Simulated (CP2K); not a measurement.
# C3H6AlFS (SMILES C=C(F)S[CH2][AlH2]): IPEA1-xTB

What is the energy change on altering one bond length of C3H6AlFS at IPEA1-xTB? 

The results are computed with CP2K 2026.2.

3 further runs of the same task are left out: 1 that didn't finish, 2 set aside as unsound or not needed.

## Step 1: The structure to begin with

C3H6AlFS: 12 atoms, total charge 0, spin state singlet. As SMILES, `C=C(F)S[CH2][AlH2]`. The shape comes from a force field and isn't a relaxed structure. This is one conformer, not always the lowest.

Bond lengths: C1–C2 1.361 Å, C2–F3 1.333 Å, C2–S4 1.780 Å, S4–C5 1.862 Å, C5–Al6 1.985 Å, C1–H7 1.046 Å, C1–H8 1.079 Å, C5–H9 1.106 Å, C5–H10 1.150 Å, Al6–H11 1.586 Å, Al6–H12 1.608 Å. Some angles: C1–C2–F3 118.5°, C1–C2–S4 124.1°, F3–C2–S4 117.2°, C2–S4–C5 94.2°, S4–C5–Al6 113.2°, C2–C1–H7 120.8°, C2–C1–H8 115.4°, S4–C5–H9 110.7°, S4–C5–H10 110.1°, Al6–C5–H9 108.1°.

## Step 2: Energy and gradient at IPEA1-xTB

Input file calc.inp:

```
&GLOBAL
  PROJECT calc
  RUN_TYPE ENERGY_FORCE
  PRINT_LEVEL MEDIUM
&END GLOBAL

&FORCE_EVAL
  METHOD QUICKSTEP
  &DFT
    CHARGE 0
    MULTIPLICITY 1
    &QS
      METHOD XTB
      EPS_DEFAULT 1.0E-10
      &XTB
        GFN_TYPE TBLITE
        &TBLITE
          METHOD IPEA1
        &END TBLITE
        CHECK_ATOMIC_CHARGES F
      &END XTB
    &END QS
    &POISSON
      PERIODIC NONE
      POISSON_SOLVER ANALYTIC
    &END POISSON
    &SCF
      SCF_GUESS ATOMIC
      EPS_SCF 1.0E-06
      MAX_SCF 150
      ADDED_MOS 4
      &DIAGONALIZATION
        ALGORITHM STANDARD
      &END DIAGONALIZATION
      &MIXING
        METHOD DIRECT_P_MIXING
        ALPHA 0.4
      &END MIXING
    &END SCF
    &PRINT
      &MOMENTS
        PERIODIC F
        REFERENCE COM
        MAX_MOMENT 1
      &END MOMENTS
      &MO ON
        ENERGIES T
        OCCUPATION_NUMBERS T
        NDIGITS 6
        &EACH
          QS_SCF 0
        &END EACH
        ADD_LAST NUMERIC
      &END MO
      &HIRSHFELD OFF
      &END HIRSHFELD
    &END PRINT
  &END DFT
  &SUBSYS
    &CELL
      ABC [angstrom] 17.2 16.6 14.8
      PERIODIC NONE
    &END CELL
    &COORD
      SCALED T
      C    0.58087791   0.39465964   0.53089189
      C    0.59975581   0.47361145   0.51915541
      F    0.65130814   0.50679217   0.57514865
      S    0.56568023   0.53406325   0.42802027
      C    0.48455814   0.57896084   0.49442568
      Al   0.39031977   0.50995482   0.49779730
      H    0.60359884   0.36173193   0.58503378
      H    0.53844186   0.37105120   0.48414189
      H    0.46781395   0.63826807   0.46647973
      H    0.50469186   0.59207530   0.56707432
      H    0.34869186   0.48367169   0.40683784
      H    0.35866860   0.47705120   0.59316216
    &END COORD
  &END SUBSYS
  &PRINT
    &FORCES ON
    &END FORCES
  &END PRINT
&END FORCE_EVAL
```

The run is started by

```console
$ OMP_NUM_THREADS=1 cp2k.psmp -i calc.inp -o calc.out
```

Log:

```text
CP2K| version string:                                       CP2K version 2026.2
[...]
 GLOBAL| Method name                                                        CP2K
[...]
 GLOBAL| Run type                                                   ENERGY_FORCE
[...]
                             - Atoms:                                         12
[...]
                             - Spherical basis functions:                     50
[...]
 Number of electrons:                                                         34
[...]
  *** SCF run converged in    14 steps ***
[...]
  Fermi energy:                                                -0.28096417965704
[...]
 TB_DIPOLE| Moment [Debye]         -0.53026504      -0.63852712       0.07964695
 TB_DIPOLE| Derivative [a.u.]       0.00000000       0.00000000       0.00000000
[...]
 ENERGY| Total FORCE_EVAL ( QS ) energy [hartree]            -20.973682927193643
 FORCES| Atomic forces [hartree/bohr]
 FORCES|   Atom     x               y               z               |f|
 FORCES|      1 -7.48302183E-03  7.72782516E-02 -3.38902919E-02   8.47140819E-02
 FORCES|      2 -5.80617936E-03 -5.48852921E-02  1.26885068E-03   5.52061318E-02
 FORCES|      3 -5.98523468E-03  1.06690702E-02 -8.82507953E-03   1.50842342E-02
 FORCES|      4 -3.13740019E-04  1.67229400E-03  2.48599411E-02   2.49180993E-02
 FORCES|      5 -1.86818315E-02  8.80896649E-03  3.50255834E-02   4.06620242E-02
 FORCES|      6 -1.32254255E-03 -1.38110686E-02  1.70352914E-03   1.39784387E-02
 FORCES|      7  9.34644003E-03 -2.11594015E-02  2.09879636E-02   3.12341292E-02
 FORCES|      8  1.19750590E-03 -1.04087468E-02  1.74794224E-03   1.06222094E-02
 FORCES|      9  1.65168847E-02 -3.35483449E-03 -3.08463003E-03   1.71340987E-02
 FORCES|     10  8.83641902E-04 -3.66625391E-03 -3.59211418E-02   3.61185640E-02
 FORCES|     11  6.75860633E-03  3.04985185E-03  1.53142069E-02   1.70148549E-02
 FORCES|     12  4.88947107E-03  5.80716329E-03 -1.91868737E-02   2.06341027E-02
 FORCES| Sum     8.58688121E-17  6.85215773E-17  1.80411242E-16
[...]
```

Wall time 0.44 s (1 thread of Arm Neoverse N1, shared host); peak memory 0.14 GiB.

## Step 3: The distorted shape

Input file run.inp:

```
&force_eval
 method QS
 &dft
  charge 0
  multiplicity 1
  # Quickstep
  &qs
   method XTB
   eps_default 1.0E-10
   &xtb
    gfn_type TBLITE
    &tblite
     method IPEA1
    &end tblite
    check_atomic_charges F
   &end xtb
  &end qs
  # no periodic images
  &poisson
   periodic NONE
   poisson_solver ANALYTIC
  &end poisson
  &scf
   scf_guess ATOMIC
   eps_scf 1.0E-06
   max_scf 150
   added_mos 4
   &diagonalization
    algorithm STANDARD
   &end diagonalization
   &mixing
    method DIRECT_P_MIXING
    alpha 0.4
   &end mixing
  &end scf
  # extra output
  &print
   &moments
    periodic F
    reference COM
    max_moment 1
   &end moments
   &mo ON
    energies T
    occupation_numbers T
    ndigits 6
    &each
     qs_scf 0
    &end each
    add_last NUMERIC
   &end mo
   &hirshfeld OFF
   &end hirshfeld
  &end print
 &end dft
 # atoms, cell and kinds
 &subsys
  &cell
   abc [angstrom] 17.7 16.6 15
   periodic NONE
  &end cell
  &coord
   SCALED T
   C    0.56356410   0.39465964   0.52279233
   C    0.58190873   0.47361145   0.51121233
   F    0.66206302   0.52670102   0.59960767
   S    0.54879573   0.53406325   0.42129233
   C    0.46996523   0.57896084   0.48681233
   Al   0.37838895   0.50995482   0.49013900
   H    0.58564319   0.36173193   0.57621233
   H    0.52232681   0.37105120   0.47666567
   H    0.45369404   0.63826807   0.45923900
   H    0.48953020   0.59207530   0.55849233
   H    0.33793698   0.48367169   0.40039233
   H    0.34763189   0.47705120   0.58423233
  &end coord
 &end subsys
 &print
  &forces ON
  &end forces
 &end print
&end force_eval

&global
 project run
 run_type ENERGY_FORCE
 print_level MEDIUM
&end global
```

The run is started by

```console
$ OMP_NUM_THREADS=1 cp2k.psmp -i run.inp > run.out 2>&1
```

Log:

```text
CP2K| version string:                                       CP2K version 2026.2
[...]
 GLOBAL| Method name                                                        CP2K
[...]
 GLOBAL| Run type                                                   ENERGY_FORCE
[...]
                             - Atoms:                                         12
[...]
                             - Spherical basis functions:                     50
[...]
 Number of electrons:                                                         34
[...]
  *** SCF run converged in    16 steps ***
[...]
  Fermi energy:                                                -0.38756782339429
[...]
 TB_DIPOLE| Moment [Debye]         -4.80576957      -1.73187855      -3.06764023
 TB_DIPOLE| Derivative [a.u.]       0.00000000       0.00000000       0.00000000
[...]
 ENERGY| Total FORCE_EVAL ( QS ) energy [hartree]            -20.840658546726132
 FORCES| Atomic forces [hartree/bohr]
 FORCES|   Atom     x               y               z               |f|
 FORCES|      1  2.33266853E-02  1.06861146E-01 -1.09703560E-02   1.09926282E-01
 FORCES|      2 -1.22008605E-02 -3.24260280E-02 -2.59176704E-02   4.32670074E-02
 FORCES|      3 -5.01409462E-02 -2.87211649E-02 -4.45344888E-02   7.29543727E-02
 FORCES|      4  1.66449177E-02 -1.16959894E-02  7.05048882E-02   7.33811196E-02
 FORCES|      5 -1.22059795E-02  9.88690745E-03  2.95075194E-02   3.34279909E-02
 FORCES|      6 -4.21240002E-03 -1.53527298E-02  3.17994111E-03   1.62346127E-02
 FORCES|      7  9.57275044E-03 -2.26887814E-02  2.11334175E-02   3.24505730E-02
 FORCES|      8 -9.47973102E-05 -6.92673994E-03  1.33762443E-03   7.05534916E-03
 FORCES|      9  1.59429086E-02 -3.88568331E-03 -3.39448664E-03   1.67570107E-02
 FORCES|     10 -1.32646151E-04 -6.05363339E-03 -3.63087227E-02   3.68101537E-02
 FORCES|     11  7.33211067E-03  4.02489167E-03  1.55349745E-02   1.76435550E-02
 FORCES|     12  6.16825701E-03  6.97780515E-03 -2.00726405E-02   2.21279926E-02
 FORCES| Sum    -1.12757026E-16  1.72604986E-16  1.97758476E-16
[...]
```

It took 0.44 s on 1 thread of Arm Neoverse N1, shared host; peak memory 0.14 GiB.

## Step 4: Results

Level: IPEA1-xTB.

| quantity | value |
| --- | --- |
| first shape: total energy | -20.97368 Eh |
| first shape: dipole moment (from atomic charges alone) | 0.83 D |
| first shape: HOMO energy | -10.55 eV |
| first shape: LUMO energy | -6.77 eV |
| first shape: HOMO–LUMO gap | 3.78 eV |
| first shape: largest force on an atom | 4.356 eV/Å |
| distorted shape: total energy | -20.84066 Eh |
| distorted shape: dipole moment (from atomic charges alone) | 5.96 D |
| distorted shape: HOMO energy | -11.38 eV |
| distorted shape: LUMO energy | -9.72 eV |
| distorted shape: HOMO–LUMO gap | 1.66 eV |
| distorted shape: largest force on an atom | 5.653 eV/Å |
| energy change with the C2–F3 bond stretched from 1.333 to 2.132 Å | 3.620 eV |

**Reading.** With the C2–F3 bond stretched from 1.333 to 2.132 Å the energy rises by 3.62 eV (349 kJ/mol). The first shape isn't relaxed at this level, so the change isn't measured from a minimum. The largest force (first shape) is 4.36 eV/Å: the shape isn't a stationary point for this species at this level. The dipole (first shape) comes from point charges on the atoms alone, without atomic dipoles, so it is partial. The dipole (distorted shape) comes from point charges on the atoms alone, without atomic dipoles, so it is partial.
